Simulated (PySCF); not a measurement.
**BFH₇PSi₂: runs on many settings**

Which settings matter for BFH₇PSi₂ (`BP([SiH3])[SiH2]F`)?

The runs use PySCF 2.14.0, with density-fitted response routines of our own; the level of theory stands in each step. All values are computed, except where a source is named. Atoms count from 0, in the outputs and in this text.

### Step 1. The molecule as given

12 atoms, charge 0, multiplicity 1; geometry from: GFN2-xTB.

Bonds of the start (Å): B0–P1 1.81, P1–Si2 2.23, P1–Si3 2.21, Si3–F4 1.61, B0–H5 1.17, B0–H6 1.17, Si2–H7 1.47, Si2–H8 1.46, Si2–H9 1.46, Si3–H10 1.46, Si3–H11 1.46.

### Step 2. Spin-spin couplings: PBE0/cc-pVDZ in cyclohexane

Job settings and geometry (Å):

```
{"job": {"kind": "j", "xc": "PBE0", "basis": "cc-pVDZ", "solvent": "cyclohexane"}, "charge": 0, "multiplicity": 1}
B     -0.013007     2.028298    -0.212532
P      0.149910     0.290539    -0.707366
Si     1.806011    -0.699241     0.410069
Si    -1.769227    -0.739518    -0.318239
F     -1.545823    -2.278209    -0.729755
H      0.950100     2.633056     0.059530
H     -1.054582     2.556192    -0.281352
H      1.589082    -0.660340     1.862291
H      3.032416     0.021100     0.069528
H      1.841239    -2.084168    -0.051283
H     -2.176728    -0.824191     1.081512
H     -2.808193    -0.244202    -1.208430
```

With the program's defaults for keys left out, this is: PBE0/cc-pVDZ indirect spin-spin coupling, non-relativistic, IEF-PCM cyclohexane.

Command:

```
OMP_NUM_THREADS=1 python probes_run.py task.json out
```

One launch serves the whole session: the jobs run in the order shown.

What it wrote:

```text
coarse grid: 11384 points
cycle   1  E = -1048.6911779845  dE =  2.213e-01  |g| = 5.517e-01  |ddm| = 6.067e+00
cycle   2  E = -1048.6297076202  dE =  6.147e-02  |g| = 8.351e-01  |ddm| = 2.167e+00
cycle   3  E = -1048.7499368890  dE = -1.202e-01  |g| = 4.393e-02  |ddm| = 1.160e+00
cycle   4  E = -1048.7503295404  dE = -3.927e-04  |g| = 2.318e-02  |ddm| = 1.594e-01
cycle   5  E = -1048.7505270697  dE = -1.975e-04  |g| = 4.380e-03  |ddm| = 6.216e-02
cycle   6  E = -1048.7505335566  dE = -6.487e-06  |g| = 1.331e-03  |ddm| = 1.204e-02
final grid: 96200 points
cycle   7  E = -1048.7673788393  dE = -1.129e-05  |g| = 5.057e-03  |ddm| = 4.283e-02
cycle   8  E = -1048.7673733127  dE =  5.527e-06  |g| = 6.294e-03  |ddm| = 2.646e-02
cycle   9  E = -1048.7673881161  dE = -1.480e-05  |g| = 4.079e-04  |ddm| = 1.476e-02
cycle  10  E = -1048.7673881836  dE = -6.753e-08  |g| = 8.867e-05  |ddm| = 1.240e-03
cycle  11  E = -1048.7673881863  dE = -2.697e-09  |g| = 2.958e-05  |ddm| = 2.631e-04
cycle  12  E = -1048.7673881866  dE = -3.233e-10  |g| = 9.536e-06  |ddm| = 8.652e-05
converged SCF energy = -1048.7673881866

Indirect spin-spin couplings (Hz)
  i      j    bonds     total        FC       PSO       DSO        SD
  0 B    1 P    1     88.318   105.620   -18.094     0.199     0.593
  0 B    2 Si   2     -0.543    -0.682    -0.044     0.025     0.157
  0 B    3 Si   2     -3.524    -3.502    -0.154     0.006     0.126
  0 B    4 F    3      7.419     7.487     0.171    -0.423     0.184
  0 B    5 H    1    120.539   120.874    -1.599     0.615     0.650
  0 B    6 H    1    119.212   119.552    -1.602     0.619     0.642
  0 B    7 H    3      1.672     1.714     0.008    -0.049    -0.001
  0 B    8 H    3      0.188     0.365    -0.116    -0.039    -0.022
  0 B    9 H    3      4.338     4.749     0.086    -0.500     0.004
  0 B   10 H    3      0.929     1.000     0.011    -0.073    -0.010
  0 B   11 H    3     -0.843    -0.658    -0.090    -0.071    -0.025
  1 P    2 Si   1     -6.346    -5.795     5.354    -0.090    -5.815
  1 P    3 Si   1    -10.446   -15.507     9.722    -0.122    -4.538
  1 P    4 F    2     56.891    49.728    -1.289    -0.098     8.550
  1 P    5 H    2     -5.471    -1.315    -3.769    -0.141    -0.246
  1 P    6 H    2     -6.065    -1.833    -3.800    -0.146    -0.287
  1 P    7 H    2     -6.734    -6.393     0.053    -0.251    -0.143
  1 P    8 H    2     17.664    17.811    -0.021    -0.168     0.042
  1 P    9 H    2     20.589    20.685    -0.006    -0.137     0.047
  1 P   10 H    2      1.968     2.877    -0.414    -0.312    -0.183
  1 P   11 H    2     40.880    41.724    -0.614    -0.224    -0.007
  2 Si   3 Si   2     -0.393    -0.212     0.004    -0.006    -0.179
  2 Si   4 F    3      1.355     1.256     0.108    -0.008    -0.001
  2 Si   5 H    3     -3.367    -3.404    -0.003    -0.019     0.059
  2 Si   6 H    3     -7.075    -7.140    -0.077     0.204    -0.062
  2 Si   7 H    1   -194.115  -194.233     0.716    -0.208    -0.389
  2 Si   8 H    1   -198.289  -198.435     0.746    -0.202    -0.399
  2 Si   9 H    1   -195.294  -195.412     0.742    -0.217    -0.407
  2 Si  10 H    3      0.136     0.101    -0.023     0.024     0.034
  2 Si  11 H    3     -6.392    -6.583    -0.066     0.262    -0.006
  3 Si   4 F    1    276.141   231.723    52.572    -0.284    -7.871
  3 Si   5 H    3    -11.074   -11.087    -0.115     0.178    -0.050
  3 Si   6 H    3     -4.307    -4.191    -0.046    -0.085     0.016
  3 Si   7 H    3     -0.115    -0.207     0.053     0.001     0.037
  3 Si   8 H    3     -7.762    -7.940    -0.051     0.239    -0.010
  3 Si   9 H    3      0.539     0.467     0.036     0.011     0.026
  3 Si  10 H    1   -218.445  -218.772     1.232    -0.379    -0.527
  3 Si  11 H    1   -217.530  -217.861     1.248    -0.372    -0.545
  4 F    5 H    4      7.159     7.808     0.359    -1.091     0.083
  4 F    6 H    4     -1.688    -0.740     0.213    -1.072    -0.090
  4 F    8 H    4     -0.826    -0.137     0.261    -0.925    -0.024
  4 F    9 H    4      0.620     0.085    -0.280     0.840    -0.024
  4 F   10 H    2     37.212    38.880     0.457    -1.042    -1.084
  4 F   11 H    2     27.251    28.750     0.761    -1.226    -1.034
  5 H    6 H    2     -3.435    -2.723     1.176    -1.888         -
  5 H    7 H    4     -0.594    -0.631     0.024     0.013         -
  5 H    8 H    4      0.459     0.018    -0.264     0.704         -
  5 H    9 H    4     -0.621     0.296     0.359    -1.276         -
  5 H   10 H    4     -0.947    -0.610     0.315    -0.652         -
  5 H   11 H    4     -0.861    -0.352     0.389    -0.898         -
  6 H    7 H    4     -1.245    -0.954     0.299    -0.591         -
  6 H    8 H    4     -0.874    -0.389     0.387    -0.872         -
  6 H    9 H    4      1.704     2.524     0.447    -1.266         -
  6 H   10 H    4     -0.465    -0.490     0.010     0.015         -
  6 H   11 H    4      0.353    -0.020    -0.231     0.604         -
  7 H    8 H    2      0.360     1.831     0.575    -2.047         -
  7 H    9 H    2      1.691     3.131     0.558    -1.998         -
  7 H   10 H    4      0.521     0.080    -0.186     0.627         -
  7 H   11 H    4     -1.126    -0.300     0.324    -1.150         -
  8 H    9 H    2     -2.651    -1.031     0.589    -2.209         -
  8 H   10 H    4     -0.930    -0.154     0.297    -1.072         -
  8 H   11 H    4      1.484     2.331     0.357    -1.205         -
  9 H   10 H    4     -0.194     0.014     0.125    -0.333         -
  9 H   11 H    4     -1.108    -0.348     0.336    -1.096         -
 10 H   11 H    2     13.170    14.896     0.509    -2.235         -
```

Wall time 11 s (1 thread of AMD EPYC 9R45, shared host); peak memory 0.72 GiB.

This basis has no tight s functions, so the Fermi-contact terms are rough.

A choice of the couplings up to four bonds, sorted by the number of bonds, with means over like pairs; isotopes 11B, 19F, 1H, 31P, 29Si:

| pair | bonds | J (Hz) | Fermi contact (Hz) | dihedral (°) |
| --- | --- | --- | --- | --- |
| Si3–F4 | 1 | 276.1 | 231.7 | – |
| Si3–H10 | 1 | -218.0 | -218.3 | – |
| Si2–H7 | 1 | -195.9 | -196.0 | – |
| B0–H5 | 1 | 119.9 | 120.2 | – |
| B0–P1 | 1 | 88.3 | 105.6 | – |
| P1–Si3 | 1 | -10.4 | -15.5 | – |
| P1–Si2 | 1 | -6.3 | -5.8 | – |
| P1–F4 | 2 | 56.9 | 49.7 | – |
| F4–H10 | 2 | 32.2 | 33.8 | – |
| P1–H10 | 2 | 21.4 | 22.3 | – |
| H10–H11 | 2 | 13.2 | 14.9 | – |
| P1–H7 | 2 | 10.5 | 10.7 | – |
| P1–H5 | 2 | -5.8 | -1.6 | – |
| B0–Si3 | 2 | -3.5 | -3.5 | – |
| H5–H6 | 2 | -3.4 | -2.7 | – |
| Si3–H5 | 3 | -7.7 | -7.6 | – |
| B0–F4 | 3 | 7.4 | 7.5 | -178 |
| Si2–H5 | 3 | -5.2 | -5.3 | – |
| Si2–H10 | 3 | -3.1 | -3.2 | – |
| Si3–H7 | 3 | -2.4 | -2.6 | – |
| B0–H7 | 3 | 2.1 | 2.3 | – |
| Si2–F4 | 3 | 1.4 | 1.3 | -56 |
| F4–H5 | 4 | 2.7 | 3.5 | – |

Means hide unlike values in this fixed geometry: P1–H10 from 2.0 to 40.9 Hz; P1–H7 from -6.7 to 20.6 Hz; Si3–H5 from -11.1 to -4.3 Hz. They hold only if the pairs exchange fast.

The spin-dipole term was solved for some atoms only; pairs without it lack that part.

Quadrupole couplings from the field gradients of the same density:

| atom | isotope | eQq/h (MHz) | η |
| --- | --- | --- | --- |
| B0 | 11B | 4.135 | 0.19 |

### Step 3. J couplings: KT3/aug-cc-pVDZ

The job, as its differences from that of step 2:

```diff
@@ -1,2 +1,2 @@
-{"job": {"kind": "j", "xc": "PBE0", "basis": "cc-pVDZ", "solvent": "cyclohexane"}, "charge": 0, "multiplicity": 1}
+{"job": {"kind": "j", "xc": "KT3", "basis": "aug-cc-pVDZ"}, "charge": 0, "multiplicity": 1}
 B     -0.013007     2.028298    -0.212532
```

Level: KT3/aug-cc-pVDZ indirect spin-spin coupling, non-relativistic, gas phase.

What it wrote:

```text
coarse grid: 11384 points
cycle   1  E = -1058.0159029971  dE =  2.205e-01  |g| = 6.774e-01  |ddm| = 1.100e+01
cycle   2  E = -1057.6862010129  dE =  3.297e-01  |g| = 1.514e+00  |ddm| = 3.612e+00
cycle   3  E = -1058.1062608404  dE = -4.201e-01  |g| = 1.123e-01  |ddm| = 2.146e+00
cycle   4  E = -1058.1081805357  dE = -1.920e-03  |g| = 8.280e-02  |ddm| = 5.727e-01
cycle   5  E = -1058.1107183689  dE = -2.538e-03  |g| = 2.257e-02  |ddm| = 2.599e-01
cycle   6  E = -1058.1109024203  dE = -1.841e-04  |g| = 7.601e-03  |ddm| = 7.018e-02
cycle   7  E = -1058.1109237097  dE = -2.129e-05  |g| = 1.377e-03  |ddm| = 2.181e-02
cycle   8  E = -1058.1109243123  dE = -6.026e-07  |g| = 4.165e-04  |ddm| = 4.031e-03
final grid: 96200 points
cycle   9  E = -1058.1604271447  dE = -4.859e-06  |g| = 2.017e-02  |ddm| = 1.861e-01
cycle  10  E = -1058.1602336045  dE =  1.935e-04  |g| = 3.897e-02  |ddm| = 8.856e-02
cycle  11  E = -1058.1604976255  dE = -2.640e-04  |g| = 1.462e-03  |ddm| = 5.575e-02
cycle  12  E = -1058.1604983047  dE = -6.791e-07  |g| = 2.932e-04  |ddm| = 6.556e-03
cycle  13  E = -1058.1604983371  dE = -3.247e-08  |g| = 9.770e-05  |ddm| = 9.398e-04
cycle  14  E = -1058.1604983406  dE = -3.454e-09  |g| = 4.151e-05  |ddm| = 3.369e-04
cycle  15  E = -1058.1604983412  dE = -6.480e-10  |g| = 8.677e-06  |ddm| = 1.260e-04
converged SCF energy = -1058.1604983412

Indirect spin-spin couplings (Hz)
  i      j    bonds     total        FC       PSO       DSO        SD
  0 B    1 P    1     59.078    74.128   -15.918     0.200     0.668
  0 B    2 Si   2     -0.370    -0.504    -0.025     0.025     0.134
  0 B    3 Si   2     -3.131    -3.118    -0.128     0.006     0.109
  0 B    4 F    3      6.249     6.275     0.188    -0.425     0.211
  0 B    5 H    1    130.466   130.813    -1.362     0.597     0.418
  0 B    6 H    1    129.605   129.954    -1.363     0.601     0.414
  0 B    7 H    3      1.948     1.985     0.010    -0.049     0.002
  0 B    8 H    3      0.047     0.213    -0.105    -0.039    -0.021
  0 B    9 H    3      4.874     5.270     0.100    -0.500     0.005
  0 B   10 H    3      1.215     1.284     0.009    -0.073    -0.006
  0 B   11 H    3     -0.817    -0.637    -0.085    -0.071    -0.025
  1 P    2 Si   1      7.719     7.656     4.921    -0.090    -4.767
  1 P    3 Si   1      4.104    -1.277     9.014    -0.122    -3.510
  1 P    4 F    2     55.650    49.285    -1.269    -0.101     7.735
  1 P    5 H    2     -6.073    -2.038    -3.640    -0.144    -0.250
  1 P    6 H    2     -6.315    -2.191    -3.688    -0.149    -0.286
  1 P    7 H    2     -7.887    -7.387    -0.121    -0.252    -0.127
  1 P    8 H    2     19.372    19.550    -0.067    -0.170     0.058
  1 P    9 H    2     22.972    23.127    -0.077    -0.139     0.061
  1 P   10 H    2      1.228     2.251    -0.560    -0.313    -0.150
  1 P   11 H    2     45.351    46.197    -0.632    -0.226     0.011
  2 Si   3 Si   2     -0.415    -0.263    -0.004    -0.006    -0.142
  2 Si   4 F    3      0.952     0.854     0.094    -0.008     0.012
  2 Si   5 H    3     -4.022    -4.074     0.016    -0.019     0.054
  2 Si   6 H    3     -8.041    -8.118    -0.070     0.205    -0.058
  2 Si   7 H    1   -189.963  -190.208     0.566    -0.204    -0.118
  2 Si   8 H    1   -192.199  -192.373     0.500    -0.197    -0.129
  2 Si   9 H    1   -190.257  -190.391     0.487    -0.212    -0.141
  2 Si  10 H    3     -0.073    -0.121    -0.008     0.024     0.031
  2 Si  11 H    3     -6.753    -6.941    -0.064     0.263    -0.011
  3 Si   4 F    1    267.790   226.700    47.979    -0.278    -6.611
  3 Si   5 H    3    -12.662   -12.686    -0.109     0.179    -0.045
  3 Si   6 H    3     -4.789    -4.701    -0.015    -0.084     0.012
  3 Si   7 H    3     -0.332    -0.425     0.057     0.001     0.035
  3 Si   8 H    3     -7.998    -8.164    -0.057     0.239    -0.016
  3 Si   9 H    3      0.475     0.419     0.022     0.011     0.023
  3 Si  10 H    1   -215.297  -215.845     1.171    -0.375    -0.248
  3 Si  11 H    1   -212.072  -212.559     1.125    -0.369    -0.269
  4 F    5 H    4      8.935     9.636     0.297    -1.095     0.097
  4 F    6 H    4     -1.901    -0.917     0.181    -1.077    -0.088
  4 F    7 H    4     -0.162    -0.034     0.155    -0.258    -0.026
  4 F    8 H    4     -0.569     0.128     0.260    -0.929    -0.028
  4 F    9 H    4      1.085     0.552    -0.287     0.841    -0.021
  4 F   10 H    2     37.428    39.105     0.306    -1.056    -0.925
  4 F   11 H    2     27.084    28.501     0.683    -1.240    -0.860
  5 H    6 H    2     -5.442    -4.755     1.224    -1.912         -
  5 H    7 H    4     -0.840    -0.881     0.029     0.012         -
  5 H    8 H    4      0.559     0.124    -0.270     0.705         -
  5 H    9 H    4     -0.564     0.334     0.382    -1.280         -
  5 H   10 H    4     -1.209    -0.883     0.329    -0.655         -
  5 H   11 H    4     -1.020    -0.524     0.405    -0.902         -
  6 H    7 H    4     -1.619    -1.345     0.319    -0.593         -
  6 H    8 H    4     -0.991    -0.525     0.410    -0.875         -
  6 H    9 H    4      2.549     3.345     0.473    -1.269         -
  6 H   10 H    4     -0.667    -0.682     0.001     0.014         -
  6 H   11 H    4      0.445     0.091    -0.250     0.603         -
  7 H    8 H    2     -0.120     1.338     0.601    -2.059         -
  7 H    9 H    2      1.627     3.061     0.576    -2.010         -
  7 H   10 H    4      0.671     0.246    -0.203     0.628         -
  7 H   11 H    4     -1.233    -0.428     0.348    -1.153         -
  8 H    9 H    2     -3.512    -1.906     0.615    -2.221         -
  8 H   10 H    4     -1.017    -0.259     0.316    -1.074         -
  8 H   11 H    4      2.021     2.849     0.379    -1.207         -
  9 H   10 H    4     -0.186     0.006     0.142    -0.334         -
  9 H   11 H    4     -1.186    -0.464     0.375    -1.098         -
 10 H   11 H    2     15.955    17.724     0.477    -2.246         -
```

It took 20 s on 1 thread of AMD EPYC 9R45, shared host; peak memory 0.64 GiB.

This basis has no tight s functions, so the Fermi-contact terms are rough.

In short: J(Si3,F4) 267.8 Hz, J(Si3,H10) -213.7 Hz, J(Si2,H7) -190.8 Hz (means over like pairs).

[end of part 1 of 2]
